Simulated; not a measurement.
# TaSi2Ge3: a trial structure relaxed, part 3 of 4

Where does this trial cell of TaSi2Ge3 go when cell and atoms are let free?

DFT PBE, scalar-relativistic, plane waves, PAW. Earlier steps stand in the parts before.

## (4) Relaxation on the finer mesh

The end of the coarse run is made exact in the group found at a tolerance of 0.06 Å and reduced to its primitive cell.

Input file input.yaml:

```yaml
crystal:
  lattice:
    - [4.3395468049, 0.0, 0.0]
    - [-2.1697734024, 3.7581577739, 0.0]
    - [0.0, 0.0, 10.0212986475]
  atoms:
    - { symbol: Ta, position: [0.0, 0.0, 0.5] }
    - { symbol: Si, position: [0.3333333333, 0.6666666667, 0.0] }
    - { symbol: Si, position: [0.6666666667, 0.3333333333, 0.0] }
    - { symbol: Ge, position: [0.0, 0.0, 0.7418475738] }
    - { symbol: Ge, position: [0.0, 0.0, 0.2581524262] }
    - { symbol: Ge, position: [0.0, 0.0, 0.0] }
basis:
  ecutwfc: 420
kpoints:
  mp_grid: { grid: [12, 12, 4] }
hamiltonian:
  xc: pbe
scf:
  occupations: { method: gaussian, width: 0.1 }
output:
  forces: true
  stress: true
  eigenvalues: true
  write_density: true
  write_potential: true
  elf: true
  volumetric_format: npy
relax:
  adjacent_minimum: "off"
  f_tol: 0.01
  max_steps: 80
  cell: { stress_tol: 0.05 }
```

The run is started by

```sh
$ dft run input.yaml --threads 1 --pin off --max-ram 2560MiB --backend cpu --events-out ev --progress --plain --runs-dir out
```

What it wrote:

```text
Warning: RAYON_NUM_THREADS=1 ignored (pool sized by the plan → 1); use --threads N
Engine: dft, aarch64-unknown-linux-gnu
Pseudopotentials: kind: paw
Pseudopotential: Ta, paw, valence charge 13, recommended cutoff 420 eV (normal), Ta.paw
Pseudopotential: Si, paw, valence charge 4, recommended cutoff 420 eV (normal), Si.paw
Pseudopotential: Ge, paw, valence charge 14, recommended cutoff 420 eV (normal), Ge.paw
Functional definition: PBE
  parameter kappa = 0.804
  parameter beta = 0.06672455060314922
  exchange = pbe_x(kappa = kappa, mu = beta*pi^2/3)
  correlation = pbe_c(beta = beta)
Crystal: 6 atoms, lattice volume = 163.434 Å³
Basis set: ecut = 420 eV, 3219 PW (Γ), exchange–correlation on 60×60×144 points (8 copies of the dense FFT grid, shifted against one another)
Bands: 38, of which v1, the nominal top of the filled ones, is band 32 counted from 1 (31 counted from 0)
Symmetry: 24 space group operations
Space group: P6/mmm (ITA 191), of the structure as read, at distance tolerance 5.5e-5 Å
k-points: 57 of 576
Non-local potential: Ta, projectors of the file, l = 0: 3, l = 1: 2, l = 2: 2, l = 3: 1
Non-local potential: Si, projectors of the file, l = 0: 2, l = 1: 2, l = 2: 2
Non-local potential: Ge, projectors of the file, l = 0: 2, l = 1: 2, l = 2: 3, l = 3: 1
PAW form: soft (Blöchl's): semilocal exchange-correlation on the pseudo side does not see the compensation charge
PAW one-centre angular grid: Ta, 590 points (default); XC on 64 Gauss nodes
PAW one-centre angular grid: Si, 110 points (default); XC on 64 Gauss nodes
PAW one-centre angular grid: Ge, 590 points (default); XC on 64 Gauss nodes
Initial density: superposition of atomic densities (neutral atoms: chi_scale 0, normalization atom), corrected by the library's trained network
Initial wavefunctions: pseudopotential atomic-orbital guess
Functional: x = pbe(κ = 0.804, μ = 0.2195149727645171), c = pbe(β = 0.06672455060314922)
SCF iter   1: F=—  HF=-24079.431354 eV  |F-HF|=—  |Δ(HF+E_count)|=         —  Δρ=8.59e-3  dr2=4.51e-1  ethr=1.77e-3  ⟨swp⟩=5.6  Hψ=9016  notcnv=0
preconditioner: auto → Kerker (q_TF=auto, 2.328 Å⁻¹)  [metal: Δε(μ)=0.006 eV  Ē_g=5.734 eV  σ=0.100 eV  W_gap=0.03  n_scr=36 (ndim 8)  ℏωp=14.5 eV  f_vac=0.002  D(μ)=4.94/eV (n_scr^D=36)]
SCF iter   2: F=—  HF=-24079.396347 eV  |F-HF|=—  |Δ(HF+E_count)|=   3.50e-2  Δρ=4.21e-3  dr2=1.37e-1  ethr=7.15e-4  ⟨swp⟩=1.1  Hψ=2625  notcnv=0
SCF iter   3: F=—  HF=-24079.385190 eV  |F-HF|=—  |Δ(HF+E_count)|=   1.12e-2  Δρ=9.41e-4  dr2=1.91e-3  ethr=2.17e-4  ⟨swp⟩=1.3  Hψ=2126  notcnv=0
SCF iter   4: F=—  HF=-24079.384818 eV  |F-HF|=—  |Δ(HF+E_count)|=   3.72e-4  Δρ=4.14e-4  dr2=5.68e-4  ethr=3.03e-6  ⟨swp⟩=2.0  Hψ=3678  notcnv=0
SCF iter   5: F=—  HF=-24079.384668 eV  |F-HF|=—  |Δ(HF+E_count)|=   1.50e-4  Δρ=1.70e-4  dr2=4.99e-4  ethr=9.01e-7  ⟨swp⟩=2.0  Hψ=3674  notcnv=0
SCF iter   6: F=—  HF=-24079.384627 eV  |F-HF|=—  |Δ(HF+E_count)|=   4.04e-5  Δρ=6.99e-5  dr2=4.92e-5  ethr=7.92e-7  ⟨swp⟩=1.4  Hψ=2155  notcnv=0
SCF iter   7: F=—  HF=-24079.384587 eV  |F-HF|=—  |Δ(HF+E_count)|=   4.03e-5  Δρ=3.18e-5  dr2=3.52e-6  ethr=7.82e-8  ⟨swp⟩=2.0  Hψ=3687  notcnv=0  defer=2
SCF iter   8: F=—  HF=-24079.384587 eV  |F-HF|=—  |Δ(HF+E_count)|=   2.06e-7  Δρ=1.48e-5  dr2=1.40e-6  ethr=5.59e-9  ⟨swp⟩=2.0  Hψ=3582  notcnv=0  defer=2
SCF iter   9: F=-24079.384587 eV  HF=-24079.384587 eV  |F-HF|=1.53e-8  |Δ(HF+E_count)|=   1.64e-7  Δρ=3.30e-6  dr2=2.59e-8  ethr=1.59e-10  ⟨swp⟩=10.7  Hψ=15624  notcnv=0
SCF 1 converged in 9 iterations: F = -24079.384587 eV  dr2 = 2.59e-8
relax step   1: F+E_penalty+E_count = -24079.38458715 eV  Δ(F+E_penalty+E_count) = +0.000e0 eV  max|allowed force component| = 7.308e-2 eV/Å  Δτ_max = 0.0000 Å  P = +0.705 GPa  Ω = 163.434 Å³  (9 SCF iters, dr2 threshold 1.00e-7 eV, accepted)
Crystal: 6 atoms, lattice volume = 165.230 Å³
Basis set: ecut = 420 eV, 3267 PW (Γ), exchange–correlation on 60×60×144 points (8 copies of the dense FFT grid, shifted against one another)
Initial density: handed on by an earlier stage of this run
Initial wavefunctions: those handed on with the density
iter 1 solved again at ethr=3.00e-5 eV; its pass at ethr=3.10e-3 eV (dr2=1.89e-2 eV) is discarded
SCF iter   1: F=—  HF=-24079.391404 eV  |F-HF|=—  |Δ(HF+E_count)|=         —  Δρ=1.25e-3  dr2=1.88e-2  ethr=3.00e-5  ⟨swp⟩=1.0  Hψ=7869  notcnv=0
preconditioner: auto → Kerker (q_TF=auto, 2.323 Å⁻¹)  [metal: Δε(μ)=0.017 eV  Ē_g=5.631 eV  σ=0.100 eV  W_gap=0.10  n_scr=36 (ndim 8)  ℏωp=14.4 eV  f_vac=0.001  D(μ)=5.82/eV (n_scr^D=50)]
SCF iter   2: F=—  HF=-24079.390514 eV  |F-HF|=—  |Δ(HF+E_count)|=   8.90e-4  Δρ=5.52e-4  dr2=3.48e-3  ethr=2.99e-5  ⟨swp⟩=1.2  Hψ=2177  notcnv=0
SCF iter   3: F=—  HF=-24079.390283 eV  |F-HF|=—  |Δ(HF+E_count)|=   2.31e-4  Δρ=1.05e-4  dr2=3.24e-5  ethr=5.52e-6  ⟨swp⟩=1.9  Hψ=2262  notcnv=0
SCF iter   4: F=—  HF=-24079.390238 eV  |F-HF|=—  |Δ(HF+E_count)|=   4.49e-5  Δρ=5.41e-5  dr2=6.77e-6  ethr=5.14e-8  ⟨swp⟩=2.0  Hψ=3738  notcnv=0
SCF iter   5: F=—  HF=-24079.390235 eV  |F-HF|=—  |Δ(HF+E_count)|=   3.29e-6  Δρ=2.41e-5  dr2=2.21e-6  ethr=1.07e-8  ⟨swp⟩=2.0  Hψ=3678  notcnv=0
SCF iter   6: F=-24079.390235 eV  HF=-24079.390235 eV  |F-HF|=1.87e-7  |Δ(HF+E_count)|=   3.79e-7  Δρ=8.30e-6  dr2=3.54e-7  ethr=9.52e-10  ⟨swp⟩=7.6  Hψ=14222  notcnv=0
SCF 2 converged in 6 iterations: F = -24079.390235 eV  dr2 = 3.54e-7
relax step   2: F+E_penalty+E_count = -24079.39023477 eV  Δ(F+E_penalty+E_count) = -5.648e-3 eV  max|allowed force component| = 9.831e-3 eV/Å  Δτ_max = 0.0041 Å  P = +0.199 GPa  Ω = 165.230 Å³  energy of the carried Pulay correction = -2.566e-4 eV  (6 SCF iters, dr2 threshold 6.00e-7 eV, accepted)
Crystal: 6 atoms, lattice volume = 166.374 Å³
iter 1 solved again at ethr=5.95e-6 eV; its pass at ethr=3.10e-3 eV (dr2=3.75e-3 eV) is discarded
SCF iter   1: F=—  HF=-24079.392330 eV  |F-HF|=—  |Δ(HF+E_count)|=         —  Δρ=6.69e-4  dr2=3.87e-3  ethr=5.95e-6  ⟨swp⟩=2.0  Hψ=9895  notcnv=0
preconditioner: auto → Kerker (q_TF=auto, 2.321 Å⁻¹)  [metal: Δε(μ)=0.025 eV  Ē_g=5.602 eV  σ=0.100 eV  W_gap=0.14  n_scr=36 (ndim 8)  ℏωp=14.4 eV  f_vac=0.001  D(μ)=5.68/eV (n_scr^D=36)]
SCF iter   2: F=—  HF=-24079.392058 eV  |F-HF|=—  |Δ(HF+E_count)|=   2.72e-4  Δρ=3.12e-4  dr2=7.30e-4  ethr=5.95e-6  ⟨swp⟩=1.4  Hψ=2200  notcnv=0
SCF iter   3: F=—  HF=-24079.391972 eV  |F-HF|=—  |Δ(HF+E_count)|=   8.62e-5  Δρ=7.83e-5  dr2=2.57e-5  ethr=1.16e-6  ⟨swp⟩=1.7  Hψ=2235  notcnv=0
SCF iter   4: F=—  HF=-24079.391917 eV  |F-HF|=—  |Δ(HF+E_count)|=   5.47e-5  Δρ=4.42e-5  dr2=4.99e-6  ethr=4.08e-8  ⟨swp⟩=2.0  Hψ=3729  notcnv=0
SCF iter   5: F=—  HF=-24079.391915 eV  |F-HF|=—  |Δ(HF+E_count)|=   2.61e-6  Δρ=2.01e-5  dr2=1.59e-6  ethr=7.92e-9  ⟨swp⟩=2.0  Hψ=3587  notcnv=0
SCF iter   6: F=—  HF=-24079.391915 eV  |F-HF|=—  |Δ(HF+E_count)|=   5.28e-8  Δρ=6.91e-6  dr2=4.37e-7  ethr=2.53e-9  ⟨swp⟩=3.0  Hψ=4157  notcnv=0
SCF iter   7: F=-24079.391915 eV  HF=-24079.391915 eV  |F-HF|=2.51e-9  |Δ(HF+E_count)|=   4.32e-8  Δρ=1.29e-6  dr2=3.63e-9  ethr=5.83e-10  ⟨swp⟩=8.0  Hψ=13770  notcnv=0
SCF 3 converged in 7 iterations: F = -24079.391915 eV  dr2 = 3.63e-9
relax step   3: F+E_penalty+E_count = -24079.39191461 eV  Δ(F+E_penalty+E_count) = -1.680e-3 eV  max|allowed force component| = 9.377e-3 eV/Å  Δτ_max = 0.0008 Å  P = -0.024 GPa  Ω = 166.374 Å³  energy of the carried Pulay correction = -4.185e-4 eV  (7 SCF iters, dr2 threshold 3.67e-7 eV, accepted)
Crystal: 6 atoms, lattice volume = 166.360 Å³
iter 1 solved again at ethr=2.76e-7 eV; its pass at ethr=3.10e-3 eV (dr2=1.74e-4 eV) is discarded
SCF iter   1: F=—  HF=-24079.392119 eV  |F-HF|=—  |Δ(HF+E_count)|=         —  Δρ=2.04e-4  dr2=1.88e-4  ethr=2.76e-7  ⟨swp⟩=2.0  Hψ=9909  notcnv=0
preconditioner: auto → Kerker (q_TF=auto, 2.321 Å⁻¹)  [metal: Δε(μ)=0.029 eV  Ē_g=5.600 eV  σ=0.100 eV  W_gap=0.16  n_scr=36 (ndim 8)  ℏωp=14.4 eV  f_vac=0.002  D(μ)=5.73/eV (n_scr^D=36)]
SCF iter   2: F=—  HF=-24079.392105 eV  |F-HF|=—  |Δ(HF+E_count)|=   1.43e-5  Δρ=1.06e-4  dr2=3.86e-5  ethr=2.76e-7  ⟨swp⟩=1.6  Hψ=2221  notcnv=0
SCF iter   3: F=—  HF=-24079.392044 eV  |F-HF|=—  |Δ(HF+E_count)|=   6.08e-5  Δρ=2.02e-5  dr2=9.20e-7  ethr=6.12e-8  ⟨swp⟩=2.0  Hψ=2280  notcnv=0
SCF iter   4: F=—  HF=-24079.392041 eV  |F-HF|=—  |Δ(HF+E_count)|=   3.48e-6  Δρ=8.69e-6  dr2=9.32e-8  ethr=1.46e-9  ⟨swp⟩=2.0  Hψ=3522  notcnv=0
iter 5 did not close the SCF: its close was put off for the readings that it lacked (scf_convergence_deferred on its scf_iter line)
SCF iter   5: F=-24079.392041 eV  HF=-24079.392041 eV  |F-HF|=1.47e-9  |Δ(HF+E_count)|=   1.24e-7  Δρ=2.46e-6  dr2=1.35e-8  ethr=1.48e-10  ⟨swp⟩=2.0  Hψ=3686  notcnv=0
SCF iter   6: F=-24079.392041 eV  HF=-24079.392041 eV  |F-HF|=1.67e-9  |Δ(HF+E_count)|=   5.97e-9  Δρ=7.17e-7  dr2=2.84e-9  ethr=2.14e-11  ⟨swp⟩=5.7  Hψ=12045  notcnv=0
SCF 4 converged in 6 iterations: F = -24079.392041 eV  dr2 = 2.84e-9
relax step   4: F+E_penalty+E_count = -24079.39204079 eV  Δ(F+E_penalty+E_count) = -1.262e-4 eV  max|allowed force component| = 1.216e-3 eV/Å  Δτ_max = 0.0024 Å  P = -0.013 GPa  Ω = 166.360 Å³  energy of the carried Pulay correction = -4.165e-4 eV  (6 SCF iters, dr2 threshold 3.66e-8 eV, accepted)
Initial wavefunctions: pseudopotential atomic-orbital guess (no wavefunctions were taken with the density)
iter 1 solved again at ethr=9.94e-7 eV; its pass at ethr=3.10e-3 eV (dr2=6.26e-4 eV) is discarded
SCF iter   1: F=—  HF=-24079.384412 eV  |F-HF|=—  |Δ(HF+E_count)|=         —  Δρ=5.18e-4  dr2=1.63e-5  ethr=9.94e-7  ⟨swp⟩=2.8  Hψ=13893  notcnv=0
preconditioner: auto → Kerker (q_TF=auto, 2.321 Å⁻¹)  [metal: Δε(μ)=0.030 eV  Ē_g=5.599 eV  σ=0.100 eV  W_gap=0.17  n_scr=36 (ndim 8)  ℏωp=14.4 eV  f_vac=0.002  D(μ)=5.74/eV (n_scr^D=36)]
SCF iter   2: F=—  HF=-24079.390491 eV  |F-HF|=—  |Δ(HF+E_count)|=   6.08e-3  Δρ=2.62e-4  dr2=2.92e-6  ethr=2.58e-8  ⟨swp⟩=2.1  Hψ=2858  notcnv=0
SCF iter   3: F=—  HF=-24079.392326 eV  |F-HF|=—  |Δ(HF+E_count)|=   1.83e-3  Δρ=7.69e-5  dr2=5.21e-7  ethr=4.64e-9  ⟨swp⟩=2.0  Hψ=2778  notcnv=0
SCF iter   4: F=—  HF=-24079.392474 eV  |F-HF|=—  |Δ(HF+E_count)|=   1.48e-4  Δρ=2.74e-5  dr2=1.61e-7  ethr=8.27e-10  ⟨swp⟩=2.0  Hψ=2392  notcnv=0
SCF iter   5: F=—  HF=-24079.392494 eV  |F-HF|=—  |Δ(HF+E_count)|=   2.02e-5  Δρ=5.72e-6  dr2=2.94e-8  ethr=2.55e-10  ⟨swp⟩=2.0  Hψ=2417  notcnv=0
SCF iter   6: F=—  HF=-24079.392495 eV  |F-HF|=—  |Δ(HF+E_count)|=   7.75e-7  Δρ=1.28e-6  dr2=7.74e-9  ethr=4.66e-11  ⟨swp⟩=2.0  Hψ=3671  notcnv=0
SCF iter   7: F=—  HF=-24079.392495 eV  |F-HF|=—  |Δ(HF+E_count)|=   9.76e-9  Δρ=1.45e-7  dr2=9.66e-11  ethr=1.23e-11  ⟨swp⟩=2.0  Hψ=2785  notcnv=0
SCF iter   8: F=-24079.392495 eV  HF=-24079.392495 eV  |F-HF|=2.55e-11  |Δ(HF+E_count)|=  5.46e-11  Δρ=8.36e-8  dr2=2.97e-11  ethr=1.00e-12  ⟨swp⟩=6.0  Hψ=9288  notcnv=0
SCF 5 converged in 8 iterations: F = -24079.392495 eV  dr2 = 2.97e-11
relax step   5: F+E_penalty+E_count = -24079.39249472 eV  Δ(F+E_penalty+E_count) = -4.539e-4 eV  max|allowed force component| = 1.213e-3 eV/Å  Δτ_max = 0.0000 Å  P = -0.011 GPa  Ω = 166.360 Å³  stress off target by 3.26e-2 GPa  SCF on the basis re-selected at this cell (its energy is not comparable with the rows above)  (8 SCF iters)
basis re-selected at this cell: Δ(F+E_penalty+E_count) = -4.539e-4 eV, ΔP = +0.002 GPa vs the last step (what re-selecting the basis moved, of the pressure what is left beyond the Pulay correction that the steps carried, after the strain that the cell walked since its last selection, with what the two solves' SCF thresholds leave and, on support functions, any second-order correction that the steps lacked; it is no measure of the basis error at this ecutwfc). This SCF's stress stands 3.26e-2 GPa from its target on what of the cell is left free (relax.cell.stress_tol is 5.00e-2 GPa) and its largest allowed force component is 1.21e-3 eV/Å (relax.f_tol is 1.00e-2 eV/Å): within both
SCF converged after 8 iterations
Free energy (F): -24079.392495 eV
Harris-Foulkes:  -24079.392495 eV  (|F-HF|=2.55e-11)
Internal energy: -24079.363801 eV  (E = F + TS)
E sigma→0 (E₀):  -24079.378148 eV
Entropy (-TS):   -0.028694 eV (-4.782 meV/atom)
Fermi energy:    5.982046 eV
--- Per-component energies (eV) ---
  E_band       = -815.555580
  E_kinetic    = 770.021001
  E_local      = -9914.998483  (includes V_loc(G=0)·N_el)
  E_nonlocal   = 1315.146810
  E_hartree    = 4267.610012
  E_xc         = -548.944922
  E_vxc        = -481.935595  (∫ρ·V_xc dr)
  E_paw        = -15471.560348  (= ΣΔE_a)
  E_vpaw       = -1039.010143  (= ΣTr[D̂ρ^β])
  E_aug_tail   = 0.001030  (compensation charges beyond the density's cutoff)
  E_ewald      = -4496.638901
  E_smearing   = -0.028694  (= −TS)
  E_closure    = -0.000000  (closes the sum)
  Σ components = -24079.392495   (vs F -24079.392495, Δ=0.00e0)
--- Forces (eV/Å), atoms counted from 1 ---
  atom   1  Ta     0.00000000     0.00000000     0.00000000
  atom   2  Si     0.00000000    -0.00000000     0.00000000
  atom   3  Si    -0.00000000     0.00000000     0.00000000
  atom   4  Ge     0.00000000     0.00000000     0.00121273
  atom   5  Ge     0.00000000     0.00000000    -0.00121273
  atom   6  Ge     0.00000000     0.00000000     0.00000000
  max |Σ_I F_I| component: 2.31e-18 eV/Å
--- Stress (GPa, compression-positive) ---
       -0.000562       0.000000       0.000000
        0.000000      -0.000562       0.000000
        0.000000       0.000000      -0.032604
  P = ⅓ Tr σ = -0.0112 GPa (-0.112 kbar)
--- Band table (eV; the first three rows and the last of 57) ---
  k-point 0: bands = ["-62.4878", "-29.1459", "-29.1459", "-28.5933", "-18.9507", "-18.9507", "-18.9507", "-18.8977", "-18.8977", "-18.3788", "-18.3788", "-18.3788", "-18.3788", "-18.3582", "-18.3472", "-18.3434", "-18.3434", "-18.3425", "-18.3425", "-7.3612", "-2.4484", "-2.0802", "2.1649", "2.3991", "2.5139", "2.5139", "3.0472", "3.0472", "3.8718", "4.1086", "5.2416", "5.7896", "5.7896", "6.5223", "6.5223", "6.8265", "8.1517", "8.1517"]
  k-point 1: bands = ["-62.4878", "-29.1459", "-29.1459", "-28.5933", "-18.9507", "-18.9507", "-18.9502", "-18.8977", "-18.8977", "-18.3788", "-18.3788", "-18.3788", "-18.3788", "-18.3712", "-18.3451", "-18.3451", "-18.3408", "-18.3408", "-18.3347", "-7.3598", "-2.7180", "-1.6608", "1.5834", "2.5112", "2.5112", "2.5332", "3.0472", "3.0472", "3.8718", "4.2365", "5.7213", "5.8550", "5.8550", "6.5219", "6.5219", "6.8769", "7.7939", "7.7939"]
  k-point 2: bands = ["-62.4878", "-29.1460", "-29.1460", "-28.5933", "-18.9507", "-18.9507", "-18.9497", "-18.8977", "-18.8977", "-18.3788", "-18.3788", "-18.3788", "-18.3788", "-18.3785", "-18.3459", "-18.3459", "-18.3400", "-18.3400", "-18.3280", "-7.3585", "-2.8581", "-1.3328", "1.1387", "2.5086", "2.5086", "2.5623", "3.0472", "3.0472", "3.8718", "4.2885", "5.9306", "5.9306", "6.2999", "6.5214", "6.5214", "6.9881", "7.5344", "7.5344"]
  k-point 56: bands = ["-62.4877", "-29.1513", "-29.1513", "-28.5924", "-18.9485", "-18.9485", "-18.9454", "-18.8986", "-18.8986", "-18.3780", "-18.3780", "-18.3779", "-18.3779", "-18.3777", "-18.3464", "-18.3464", "-18.3404", "-18.3404", "-18.3268", "-4.9029", "-3.4007", "-3.4007", "-2.1789", "-0.3810", "2.3915", "3.9297", "3.9297", "4.7797", "4.7797", "5.5530", "6.1342", "6.1342", "6.4224", "6.4224", "7.1610", "7.7235", "7.7235", "8.0487"]
--- Relaxed structure (4 steps of the walk, 4 accepted, 1 SCFs on fresh bases) ---
  F+E_penalty+E_count = -24079.39249472 eV   max|allowed force component| = 1.213e-3 eV/Å   (the final SCF, on the basis selected at the relaxed cell)
  cell:  # Å, volume = 166.3598 Å³
    - [4.377944954862643, -2.9123095553022444e-11, 0.0]
    - [-2.1889724774060997, 3.791411547295527, 0.0]
    - [0.0, 0.0, 10.022526787208292]
  atoms:
    - { symbol: Ta, position: [8.95525058769894e-35, 1.0267123887947998e-34, 0.5] }
    - { symbol: Si, position: [0.33333333333333326, 0.6666666666666667, 0.0] }
    - { symbol: Si, position: [0.6666666666666667, 0.3333333333333333, 0.0] }
    - { symbol: Ge, position: [6.011579323474448e-35, 2.900418013433198e-35, 0.7425707783585914] }
    - { symbol: Ge, position: [2.0232654260496158e-35, -2.117483089512408e-35, 0.25742922164140847] }
    - { symbol: Ge, position: [7.330796889582034e-35, 2.5801264536828016e-35, 0.0] }
```

Run time: 1.9 min. Hardware: 1 thread of Arm Neoverse V2, shared host; peak memory 0.58 GiB.

Step by step:

| step | energy from step 1 (eV/cell) | largest force component (eV/Å) | pressure (GPa) | volume (Å³) |
| --- | --- | --- | --- | --- |
| 1 | 0.0000 | 0.0731 | 0.70 | 163.43 |
| 2 | -0.0056 | 0.0098 | 0.20 | 165.23 |
| 3 | -0.0073 | 0.0094 | -0.02 | 166.37 |
| 4 | -0.0075 | 0.0012 | -0.01 | 166.36 |
| 5 | -0.0079 | 0.0012 | -0.01 | 166.36 |

Step 1 is the start. Step 5 repeats the geometry before it on a plane-wave basis chosen anew for that cell, so its energy need not be comparable with the rows above.

|  | before | after | change |
| --- | --- | --- | --- |
| a (Å) | 4.340 | 4.378 | +0.9 % |
| b (Å) | 4.340 | 4.378 | +0.9 % |
| c (Å) | 10.021 | 10.023 | 0.0 % |
| volume (Å³/atom) | 27.24 | 27.73 | +1.8 % |
| shortest distance (Å) | 2.424 | 2.431 | +0.3 % |
| space group (0.01 Å) | P6/mmm | P6/mmm | same |

The run keeps the 24 symmetry operations of the start, so it could not have lowered the symmetry.

Density in a lattice plane of the grid's cell (edges 4.38 and 10.02 Å, at 0.000 of the third edge), which holds Ta and Ge.

Ten even steps from '0' (0.03 e/Å³) to '9' (56.53 e/Å³):
```
1000000000
0000000000
0000000000
0000000000
8100000001
1000000000
0000000000
0000000000
0000000000
0000000000
0000000000
0000000000
0000000000
1000000000
8100000001
0000000000
0000000000
0000000000
1000000000
9100000001
```
Columns run along the first of these edges and rows up along the second, over one cell in 10 and 20 even steps from the bottom left corner. Atoms in the plane (fractional): Ta at (0.00, 0.50), Ge at (0.00, 0.74), Ge at (0.00, 0.26), Ge at (0.00, 0.00).

ELF in the same plane.

Values, 12 rows by 6 columns:
```
0.41 0.39 0.30 0.45 0.30 0.39
0.49 0.47 0.16 0.11 0.16 0.47
0.06 0.34 0.41 0.06 0.41 0.34
0.45 0.55 0.45 0.09 0.45 0.55
0.47 0.29 0.26 0.21 0.26 0.29
0.02 0.64 0.14 0.40 0.14 0.64
0.47 0.29 0.26 0.21 0.26 0.29
0.45 0.55 0.45 0.09 0.45 0.55
0.06 0.34 0.41 0.06 0.41 0.34
0.49 0.47 0.16 0.11 0.16 0.47
0.41 0.39 0.30 0.45 0.30 0.39
0.31 0.32 0.52 0.70 0.52 0.32
```
Columns run along the first of these edges and rows up along the second, over one cell in 6 and 12 even steps from the bottom left corner. Atoms in the plane (fractional): Ta at (0.00, 0.50), Ge at (0.00, 0.74), Ge at (0.00, 0.26), Ge at (0.00, 0.00).

Both are smooth fields of the valence electrons: close to the nuclei they are not physical.

Maxima of ELF outside the ion cores: 0.79 beside Si, off the lines to its neighbours, 1.0 Å from Si; 0.75 in the shell around Si, 0.9 Å from Si; 0.64 beside Ge, off the lines to its neighbours, 1.3 Å from Ge.

(Part 3 of 4 ends here.)
